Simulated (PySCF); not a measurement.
**C₃H₉GaSi: NMR shifts and electronic excitations at several levels of theory**

Aim: compute the NMR shifts and electronic excitations of C₃H₉GaSi (`C1[CH2][GaH][CH2][SiH2]1`) at several levels, and see how far they spread and what each costs.

Computed with PySCF 2.14.0, with density-fitted response routines of our own, on a single molecule in the gas phase. Atoms are numbered from 0 throughout.

## (1) Starting geometry

14 atoms, charge 0, multiplicity 1; geometry from: GFN2-xTB. The atoms were then displaced at random by about 0.01 Å, so the start is not that level's minimum.

Bonds of the start (Å): C0–C1 1.55, C1–Ga2 2.07, Ga2–C3 2.01, C3–Si4 1.89, Si4–C0 1.94, C0–H5 1.05, C0–H6 1.10, C1–H7 1.11, C1–H8 1.12, Ga2–H9 1.61, C3–H10 1.10, C3–H11 1.12, Si4–H12 1.46, Si4–H13 1.48.

## (2) Optimising the geometry at PBE0-D3(BJ)/def2-SVP

What the job is given:

```
{"job": {"xc": "PBE0", "basis": "def2-SVP", "d3": "d3bj", "grid": 1, "shake": 0.01, "kind": "geom"}, "charge": 0, "multiplicity": 1}
C      0.927150    -0.709150     0.771460
C      1.480910     0.606170     0.174910
Ga    -0.199920     1.692660    -0.346370
C     -1.634630     0.295640    -0.492720
Si    -0.624130    -1.284730    -0.240260
H      1.664970    -1.458880     0.817320
H      0.593130    -0.494140     1.795750
H      2.088490     0.376210    -0.725300
H      2.176090     1.098280     0.896670
H     -0.315880     3.287940    -0.516420
H     -2.199980     0.288020    -1.437200
H     -2.417640     0.406590     0.298280
H     -0.204940    -1.799150    -1.540600
H     -1.340780    -2.320530     0.536720
```

The run is started by

```console
$ OMP_NUM_THREADS=1 python probes_run.py task.json out
```

This one command runs all jobs of the session in turn.

Standard output:

```text
step   0  E = -2333.13541271  max force = 0.030671
step   1  E = -2333.13863120  max force = 0.011498
step   2  E = -2333.14164118  max force = 0.005837
step   3  E = -2333.14202402  max force = 0.001862
step   4  E = -2333.14211028  max force = 0.000974
step   5  E = -2333.14215459  max force = 0.000967
step   6  E = -2333.14217450  max force = 0.000559
step   7  E = -2333.14218953  max force = 0.000460
step   8  E = -2333.14220409  max force = 0.000739
step   9  E = -2333.14221598  max force = 0.000889
step  10  E = -2333.14222278  max force = 0.000486
step  11  E = -2333.14222678  max force = 0.000210
optimisation converged
```

It took 100 s on 1 thread of Arm Neoverse V2, shared host; peak memory 0.6 GiB.

Relaxation path:

| step | energy from step 0 (eV) | largest force component (eV/Å) |
| --- | --- | --- |
| 0 | 0.0000 | 1.5772 |
| 1 | -0.0876 | 0.5913 |
| 2 | -0.1695 | 0.3002 |
| 3 | -0.1799 | 0.0957 |
| 4 | -0.1823 | 0.0501 |
| 5 | -0.1835 | 0.0497 |
| 6 | -0.1840 | 0.0287 |
| 7 | -0.1844 | 0.0237 |
| 8 | -0.1848 | 0.0380 |
| 9 | -0.1851 | 0.0457 |
| 10 | -0.1853 | 0.0250 |
| 11 | -0.1854 | 0.0108 |

Distances of close pairs at the start and the end, largest changes first:

| bond | before (Å) | after (Å) | change (Å) |
| --- | --- | --- | --- |
| C1–Ga2 | 2.068 | 1.990 | -0.078 |
| C0–H5 | 1.053 | 1.104 | +0.051 |
| Si4–H12 | 1.460 | 1.501 | +0.041 |
| Ga2–H9 | 1.609 | 1.570 | -0.039 |
| C0–Si4 | 1.939 | 1.904 | -0.035 |
| Si4–H13 | 1.480 | 1.499 | +0.019 |
| Ga2–C3 | 2.008 | 1.990 | -0.018 |
| C1–H8 | 1.116 | 1.102 | -0.014 |

The next job starts from the end point, and lists it.

| at the end point | value |
| --- | --- |
| point group (found at 0.08 Å tolerance) | C1 |
| rotational constants (GHz, main isotopes) | 4.181, 2.073, 1.480 |
| dipole moment (D) | 0.79 |

## (3) Nuclear shieldings: PBE0/6-31G*

What the job is given:

```
{"job": {"kind": "nmr", "xc": "PBE0", "basis": "6-31G*", "pop": true}, "charge": 0, "multiplicity": 1}
C      1.039295    -0.214121     0.886940
C      1.098789     1.110174     0.105704
Ga    -0.706549     1.421747    -0.671264
C     -1.584511    -0.354481    -0.487172
Si    -0.119613    -1.431964    -0.006953
H      2.037183    -0.652805     1.058864
H      0.607765    -0.045465     1.890706
H      1.782795     1.015053    -0.759920
H      1.494112     1.948148     0.702391
H     -1.314952     2.718906    -1.312569
H     -2.148264    -0.682158    -1.373368
H     -2.304202    -0.292359     0.350500
H      0.556158    -1.942597    -1.246586
H     -0.451390    -2.611367     0.856713
```

Method: GIAO PBE0/6-31G* NMR shielding, non-relativistic, gas phase.

Standard output:

```text
coarse grid: 51616 points
cycle   1  E = -2333.1640799503  dE = -2.350e-01  |g| = 6.680e-01  |ddm| = 3.322e+00
cycle   2  E = -2333.0947156800  dE =  6.936e-02  |g| = 8.868e-01  |ddm| = 1.312e+00
cycle   3  E = -2333.2511640827  dE = -1.564e-01  |g| = 2.989e-02  |ddm| = 7.947e-01
cycle   4  E = -2333.2514174764  dE = -2.534e-04  |g| = 1.528e-02  |ddm| = 6.040e-02
cycle   5  E = -2333.2514701097  dE = -5.263e-05  |g| = 5.226e-03  |ddm| = 2.017e-02
cycle   6  E = -2333.2514755347  dE = -5.425e-06  |g| = 7.839e-04  |ddm| = 4.688e-03
final grid: 107192 points
cycle   7  E = -2333.2515315479  dE = -1.496e-08  |g| = 8.587e-04  |ddm| = 2.563e-03
cycle   8  E = -2333.2515314175  dE =  1.305e-07  |g| = 1.100e-03  |ddm| = 2.191e-03
cycle   9  E = -2333.2515317620  dE = -3.445e-07  |g| = 1.151e-04  |ddm| = 1.207e-03
cycle  10  E = -2333.2515317657  dE = -3.738e-09  |g| = 5.486e-06  |ddm| = 1.335e-04
cycle  11  E = -2333.2515317657  dE =  0.000e+00  |g| = 2.732e-06  |ddm| = 9.167e-06
converged SCF energy = -2333.2515317657

GIAO shielding tensors (ppm)
atom      isotropic    diamagn.    paramagn.     s11        s22        s33       span
  0 C      184.569     245.951     -61.382    173.427    184.283    195.996     22.569
  1 C      175.927     241.450     -65.523    160.768    178.097    188.918     28.150
  2 Ga    1259.363    2643.453   -1384.090   1083.401   1265.625   1429.063    345.663
  3 C      197.709     244.297     -46.587    168.881    201.746    222.501     53.621
  4 Si     426.595     881.130    -454.534    374.326    437.623    467.838     93.512
  5 H       30.598      28.799       1.798     24.927     28.387     38.479     13.552
  6 H       31.373      29.789       1.584     26.805     28.933     38.380     11.575
  7 H       31.787      28.753       3.034     26.580     29.316     39.466     12.885
  8 H       30.542      28.368       2.174     24.880     28.819     37.927     13.047
  9 H       24.213      28.273      -4.060     17.871     19.930     34.839     16.968
 10 H       31.767      28.039       3.729     26.442     28.011     40.850     14.408
 11 H       32.772      28.506       4.266     27.476     28.716     42.124     14.648
 12 H       27.671      29.832      -2.160     24.102     25.336     33.576      9.474
 13 H       27.169      29.157      -1.988     23.465     25.090     32.951      9.486
```

It took 12 s on 1 thread of Arm Neoverse V2, shared host; peak memory 0.64 GiB.

The references, computed at this level on geometries of the same kind, shield at (ppm): 1H TMS 31.96, 13C TMS 194.1, 29Si TMS 418.1, 71Ga GaH4- 1880. Their shielding less the atom's gives the shift. The references are single molecules in the gas phase. Shifts against hydride references such as AlH4− lie on their own scale. Atoms listed in one row are averaged.

| atoms | environment | σ (ppm) | δ (ppm) |
| --- | --- | --- | --- |
| C1 | sp3 CH2 bonded to Ga | 175.9 | 18.2 |
| C0 | sp3 CH2 bonded to Si | 184.6 | 9.6 |
| C3 | sp3 CH2 bonded to Ga and Si | 197.7 | -3.6 |
| H9 | hydrogen on a Ga bonded to 2 C, in a 5-membered ring | 24.21 | 7.75 |
| H12, H13 | hydrogen on a silicon bonded to 2 C, in a 5-membered ring | 27.42 | 4.54 |
| H5, H6 | hydrogen on an sp3 CH2 bonded to Si | 30.99 | 0.98 |
| H7, H8 | hydrogen on an sp3 CH2 bonded to Ga | 31.16 | 0.80 |
| H10, H11 | hydrogen on an sp3 CH2 bonded to Ga and Si | 32.27 | -0.31 |
| Ga2 | Ga bonded to 2 C, H, in a 5-membered ring | 1259 | 621 |
| Si4 | silicon bonded to 2 C, 2 H, in a 5-membered ring | 426.6 | -8.5 |

The run also stored atomic charges by several schemes (e):

| atoms | Mulliken | IAO | Hirshfeld | ESP fit |
| --- | --- | --- | --- | --- |
| C0 | -0.54 | -0.52 | -0.15 | -0.02 |
| C1 | -0.47 | -0.54 | -0.18 | -0.26 |
| Ga2 | 0.12 | 0.65 | 0.40 | 0.50 |
| C3 | -0.69 | -0.83 | -0.27 | -0.43 |
| Si4 | 0.53 | 0.72 | 0.27 | 0.43 |

Mayer bond orders: C0–C1 0.97, C1–Ga2 1.01, Ga2–C3 1.00, C3–Si4 0.93, Si4–C0 0.94.

Ring of atoms C0, C1, Ga2, C3, Si4: NICS(0) -1.8, NICS(1) -2.5, NICS(1)zz -0.7 ppm (means of both faces). The ring holds saturated atoms, so no π current runs round it: these values come from its σ bonds, any local π bonds and neighbouring rings, and say nothing of aromaticity.

## (4) NMR shieldings: PBE0/def2-SVP

Same as in step 3 but for these lines:

```diff
@@ -1,2 +1,2 @@
-{"job": {"kind": "nmr", "xc": "PBE0", "basis": "6-31G*", "pop": true}, "charge": 0, "multiplicity": 1}
+{"job": {"kind": "nmr", "xc": "PBE0", "basis": "def2-SVP", "pop": true}, "charge": 0, "multiplicity": 1}
 C      1.039295    -0.214121     0.886940
```

With the program's defaults for keys left out, this is: GIAO PBE0/def2-SVP NMR shielding, non-relativistic, gas phase.

Standard output:

```text
coarse grid: 51616 points
cycle   1  E = -2333.0508583206  dE = -2.828e-01  |g| = 6.289e-01  |ddm| = 3.667e+00
cycle   2  E = -2332.9894993538  dE =  6.136e-02  |g| = 8.255e-01  |ddm| = 1.282e+00
cycle   3  E = -2333.1303337788  dE = -1.408e-01  |g| = 3.528e-02  |ddm| = 7.732e-01
cycle   4  E = -2333.1306672026  dE = -3.334e-04  |g| = 2.008e-02  |ddm| = 6.905e-02
cycle   5  E = -2333.1307541858  dE = -8.698e-05  |g| = 4.805e-03  |ddm| = 2.265e-02
cycle   6  E = -2333.1307588872  dE = -4.701e-06  |g| = 8.292e-04  |ddm| = 5.288e-03
final grid: 107192 points
cycle   7  E = -2333.1307767613  dE = -2.022e-08  |g| = 8.985e-04  |ddm| = 3.051e-03
cycle   8  E = -2333.1307766246  dE =  1.367e-07  |g| = 1.138e-03  |ddm| = 2.407e-03
cycle   9  E = -2333.1307769980  dE = -3.734e-07  |g| = 1.298e-04  |ddm| = 1.327e-03
cycle  10  E = -2333.1307770027  dE = -4.770e-09  |g| = 4.669e-06  |ddm| = 1.523e-04
cycle  11  E = -2333.1307770028  dE = -1.364e-11  |g| = 1.974e-06  |ddm| = 1.007e-05
converged SCF energy = -2333.1307770028

GIAO shielding tensors (ppm)
atom      isotropic    diamagn.    paramagn.     s11        s22        s33       span
  0 C      185.166     246.673     -61.507    173.642    185.505    196.351     22.709
  1 C      178.225     244.533     -66.308    163.987    179.279    191.410     27.422
  2 Ga    1200.755    2638.098   -1437.344   1015.527   1172.788   1413.949    398.422
  3 C      199.563     247.461     -47.897    170.891    202.483    225.315     54.424
  4 Si     441.291     880.717    -439.426    384.138    444.767    494.968    110.830
  5 H       30.057      29.262       0.795     24.405     27.779     37.987     13.582
  6 H       30.895      30.732       0.162     26.287     28.309     38.088     11.801
  7 H       31.350      29.381       1.969     25.973     28.901     39.176     13.203
  8 H       30.010      28.403       1.606     24.416     28.155     37.459     13.042
  9 H       24.213      28.042      -3.829     18.359     19.990     34.291     15.932
 10 H       31.230      28.887       2.343     26.137     27.534     40.018     13.881
 11 H       32.193      29.401       2.792     26.805     28.152     41.622     14.816
 12 H       27.328      30.005      -2.678     23.680     25.019     33.284      9.605
 13 H       26.661      29.229      -2.568     22.919     24.471     32.592      9.672
```

Run time: 15 s. Hardware: 1 thread of Arm Neoverse V2, shared host; peak memory 0.82 GiB.

This run: δ C1 15.5, C0 8.6, C3 -5.8, Ga2 619, H9 7.13, H12 4.35 ppm (means over like atoms).

## (5) NMR shieldings: PBE0/def2-TZVP

Same as in step 4 but for these lines:

```diff
@@ -1,2 +1,2 @@
-{"job": {"kind": "nmr", "xc": "PBE0", "basis": "def2-SVP", "pop": true}, "charge": 0, "multiplicity": 1}
+{"job": {"kind": "nmr", "xc": "PBE0", "basis": "def2-TZVP", "pop": true}, "charge": 0, "multiplicity": 1}
 C      1.039295    -0.214121     0.886940
```

With the program's defaults for keys left out, this is: GIAO PBE0/def2-TZVP NMR shielding, non-relativistic, gas phase.

Standard output:

```text
coarse grid: 51616 points
cycle   1  E = -2333.4982940495  dE = -2.366e-01  |g| = 8.620e-01  |ddm| = 2.756e+00
cycle   2  E = -2333.3987081418  dE =  9.959e-02  |g| = 1.180e+00  |ddm| = 1.252e+00
cycle   3  E = -2333.6044062035  dE = -2.057e-01  |g| = 4.388e-02  |ddm| = 7.657e-01
cycle   4  E = -2333.6047772212  dE = -3.710e-04  |g| = 2.783e-02  |ddm| = 6.430e-02
cycle   5  E = -2333.6049477871  dE = -1.706e-04  |g| = 7.366e-03  |ddm| = 2.605e-02
cycle   6  E = -2333.6049585524  dE = -1.077e-05  |g| = 9.982e-04  |ddm| = 5.895e-03
cycle   7  E = -2333.6049588089  dE = -2.565e-07  |g| = 4.001e-04  |ddm| = 1.304e-03
final grid: 107192 points
cycle   8  E = -2333.6049885216  dE = -6.181e-08  |g| = 5.503e-04  |ddm| = 3.697e-03
cycle   9  E = -2333.6049884361  dE =  8.546e-08  |g| = 7.899e-04  |ddm| = 1.098e-03
cycle  10  E = -2333.6049886029  dE = -1.668e-07  |g| = 4.166e-05  |ddm| = 6.326e-04
cycle  11  E = -2333.6049886034  dE = -4.738e-10  |g| = 5.711e-06  |ddm| = 4.126e-05
converged SCF energy = -2333.6049886034

GIAO shielding tensors (ppm)
atom      isotropic    diamagn.    paramagn.     s11        s22        s33       span
  0 C      176.386     242.013     -65.627    165.362    175.745    188.051     22.689
  1 C      170.081     241.213     -71.132    155.382    170.296    184.565     29.183
  2 Ga    1061.604    2643.082   -1581.478    840.948   1038.642   1305.223    464.275
  3 C      192.974     242.805     -49.831    163.203    195.304    220.416     57.214
  4 Si     361.265     877.329    -516.064    301.854    369.068    412.872    111.018
  5 H       30.006      28.585       1.421     24.680     27.967     37.371     12.690
  6 H       30.944      29.772       1.172     26.498     28.496     37.837     11.339
  7 H       31.427      28.914       2.513     26.157     29.219     38.906     12.749
  8 H       30.052      28.287       1.765     24.699     28.467     36.991     12.291
  9 H       24.254      27.933      -3.679     18.644     20.084     34.035     15.391
 10 H       31.354      28.058       3.296     26.477     27.891     39.693     13.216
 11 H       32.384      28.441       3.943     27.179     28.590     41.384     14.206
 12 H       27.284      29.813      -2.530     23.776     25.080     32.995      9.219
 13 H       26.563      29.171      -2.609     23.052     24.475     32.161      9.109
```

Run time: 35 s. Hardware: 1 thread of Arm Neoverse V2, shared host; peak memory 1 GiB.

This run: δ C1 16.6, C0 10.3, C3 -6.3, Ga2 684, H9 7.23, H12 4.56 ppm (means over like atoms).

## (6) Nuclear shieldings: PBE0/cc-pVDZ

Same as in step 5 but for these lines:

```diff
@@ -1,2 +1,2 @@
-{"job": {"kind": "nmr", "xc": "PBE0", "basis": "def2-TZVP", "pop": true}, "charge": 0, "multiplicity": 1}
+{"job": {"kind": "nmr", "xc": "PBE0", "basis": "cc-pVDZ", "pop": true}, "charge": 0, "multiplicity": 1}
 C      1.039295    -0.214121     0.886940
```

Level: GIAO PBE0/cc-pVDZ NMR shielding, non-relativistic, gas phase.

Standard output:

```text
coarse grid: 51616 points
cycle   1  E = -2333.4492858582  dE = -2.029e-01  |g| = 5.036e-01  |ddm| = 6.676e+00
cycle   2  E = -2333.4010711276  dE =  4.821e-02  |g| = 6.412e-01  |ddm| = 2.216e+00
cycle   3  E = -2333.5176468742  dE = -1.166e-01  |g| = 4.859e-02  |ddm| = 1.215e+00
cycle   4  E = -2333.5183431999  dE = -6.963e-04  |g| = 1.498e-02  |ddm| = 1.492e-01
cycle   5  E = -2333.5184010499  dE = -5.785e-05  |g| = 3.899e-03  |ddm| = 5.249e-02
cycle   6  E = -2333.5184052044  dE = -4.155e-06  |g| = 1.538e-03  |ddm| = 9.928e-03
final grid: 107192 points
cycle   7  E = -2333.5184369656  dE =  6.509e-07  |g| = 2.190e-03  |ddm| = 7.757e-03
cycle   8  E = -2333.5184353922  dE =  1.573e-06  |g| = 3.214e-03  |ddm| = 9.768e-03
cycle   9  E = -2333.5184383362  dE = -2.944e-06  |g| = 7.952e-05  |ddm| = 5.730e-03
cycle  10  E = -2333.5184383380  dE = -1.809e-09  |g| = 5.372e-06  |ddm| = 2.672e-04
cycle  11  E = -2333.5184383381  dE = -6.366e-12  |g| = 2.944e-06  |ddm| = 1.982e-05
converged SCF energy = -2333.5184383381

GIAO shielding tensors (ppm)
atom      isotropic    diamagn.    paramagn.     s11        s22        s33       span
  0 C      185.898     242.767     -56.870    173.997    185.410    198.287     24.290
  1 C      178.599     241.845     -63.246    164.621    179.678    191.500     26.879
  2 Ga    1273.620    2640.545   -1366.925   1070.732   1250.057   1500.072    429.341
  3 C      201.398     242.189     -40.791    172.128    204.629    227.436     55.308
  4 Si     444.463     883.554    -439.091    391.389    451.436    490.564     99.174
  5 H       29.840      28.530       1.310     24.343     27.678     37.500     13.158
  6 H       30.694      29.862       0.832     26.085     28.220     37.776     11.691
  7 H       31.161      28.834       2.327     25.870     28.768     38.844     12.973
  8 H       29.823      28.011       1.813     24.371     28.112     36.987     12.615
  9 H       24.060      28.302      -4.243     18.155     19.828     34.197     16.042
 10 H       31.133      28.079       3.053     26.152     27.571     39.674     13.522
 11 H       32.083      28.467       3.617     26.712     28.132     41.406     14.694
 12 H       27.370      30.259      -2.889     23.719     24.930     33.460      9.740
 13 H       26.654      29.389      -2.735     22.904     24.344     32.715      9.811
```

It took 16 s on 1 thread of Arm Neoverse V2, shared host; peak memory 0.76 GiB.

Key values: δ C1 18.2, C0 10.9, C3 -4.6, Ga2 619, H9 7.23, H12 4.28 ppm (means over like atoms).

## (7) NMR shieldings: PBE0/cc-pVTZ

Same as in step 6 but for these lines:

```diff
@@ -1,2 +1,2 @@
-{"job": {"kind": "nmr", "xc": "PBE0", "basis": "cc-pVDZ", "pop": true}, "charge": 0, "multiplicity": 1}
+{"job": {"kind": "nmr", "xc": "PBE0", "basis": "cc-pVTZ", "pop": true}, "charge": 0, "multiplicity": 1}
 C      1.039295    -0.214121     0.886940
```

Level: GIAO PBE0/cc-pVTZ NMR shielding, non-relativistic, gas phase.

Standard output:

```text
coarse grid: 51616 points
cycle   1  E = -2333.5514242610  dE = -2.350e-01  |g| = 6.556e-01  |ddm| = 8.574e+00
cycle   2  E = -2333.4805613472  dE =  7.086e-02  |g| = 8.363e-01  |ddm| = 5.497e+00
cycle   3  E = -2333.6398242707  dE = -1.593e-01  |g| = 6.670e-02  |ddm| = 3.537e+00
cycle   4  E = -2333.6408805382  dE = -1.056e-03  |g| = 2.935e-02  |ddm| = 2.935e-01
cycle   5  E = -2333.6410399031  dE = -1.594e-04  |g| = 4.632e-03  |ddm| = 1.279e-01
cycle   6  E = -2333.6410445027  dE = -4.600e-06  |g| = 1.433e-03  |ddm| = 1.835e-02
final grid: 107192 points
cycle   7  E = -2333.6410593504  dE =  4.439e-07  |g| = 2.040e-03  |ddm| = 1.065e-02
cycle   8  E = -2333.6410580305  dE =  1.320e-06  |g| = 3.007e-03  |ddm| = 1.001e-02
cycle   9  E = -2333.6410604968  dE = -2.466e-06  |g| = 1.028e-04  |ddm| = 5.977e-03
cycle  10  E = -2333.6410604999  dE = -3.050e-09  |g| = 9.874e-06  |ddm| = 2.389e-04
cycle  11  E = -2333.6410604999  dE = -8.185e-12  |g| = 6.948e-06  |ddm| = 3.961e-05
converged SCF energy = -2333.6410604999

GIAO shielding tensors (ppm)
atom      isotropic    diamagn.    paramagn.     s11        s22        s33       span
  0 C      177.121     238.321     -61.200    165.943    176.343    189.076     23.132
  1 C      171.029     235.267     -64.239    156.882    170.862    185.342     28.460
  2 Ga    1154.003    2639.828   -1485.825    954.046   1133.116   1374.847    420.801
  3 C      194.169     234.978     -40.810    164.476    196.212    221.818     57.342
  4 Si     385.660     887.598    -501.938    327.844    394.766    434.369    106.524
  5 H       29.802      28.300       1.503     24.360     27.693     37.353     12.993
  6 H       30.720      29.291       1.428     26.155     28.245     37.758     11.603
  7 H       31.216      28.318       2.898     25.856     28.948     38.844     12.987
  8 H       29.798      27.926       1.872     24.316     28.147     36.931     12.615
  9 H       24.213      28.097      -3.884     18.617     20.003     34.019     15.402
 10 H       31.110      27.608       3.503     26.061     27.601     39.670     13.608
 11 H       32.165      27.765       4.400     26.802     28.304     41.389     14.587
 12 H       27.320      29.755      -2.435     23.759     25.046     33.154      9.394
 13 H       26.581      28.916      -2.335     22.984     24.431     32.329      9.345
```

Run time: 55 s. Hardware: 1 thread of Arm Neoverse V2, shared host; peak memory 1.2 GiB.

This run: δ C1 16.3, C0 10.2, C3 -6.9, Ga2 648, H9 7.08, H12 4.34 ppm (means over like atoms).

[end of part 1 of 2]
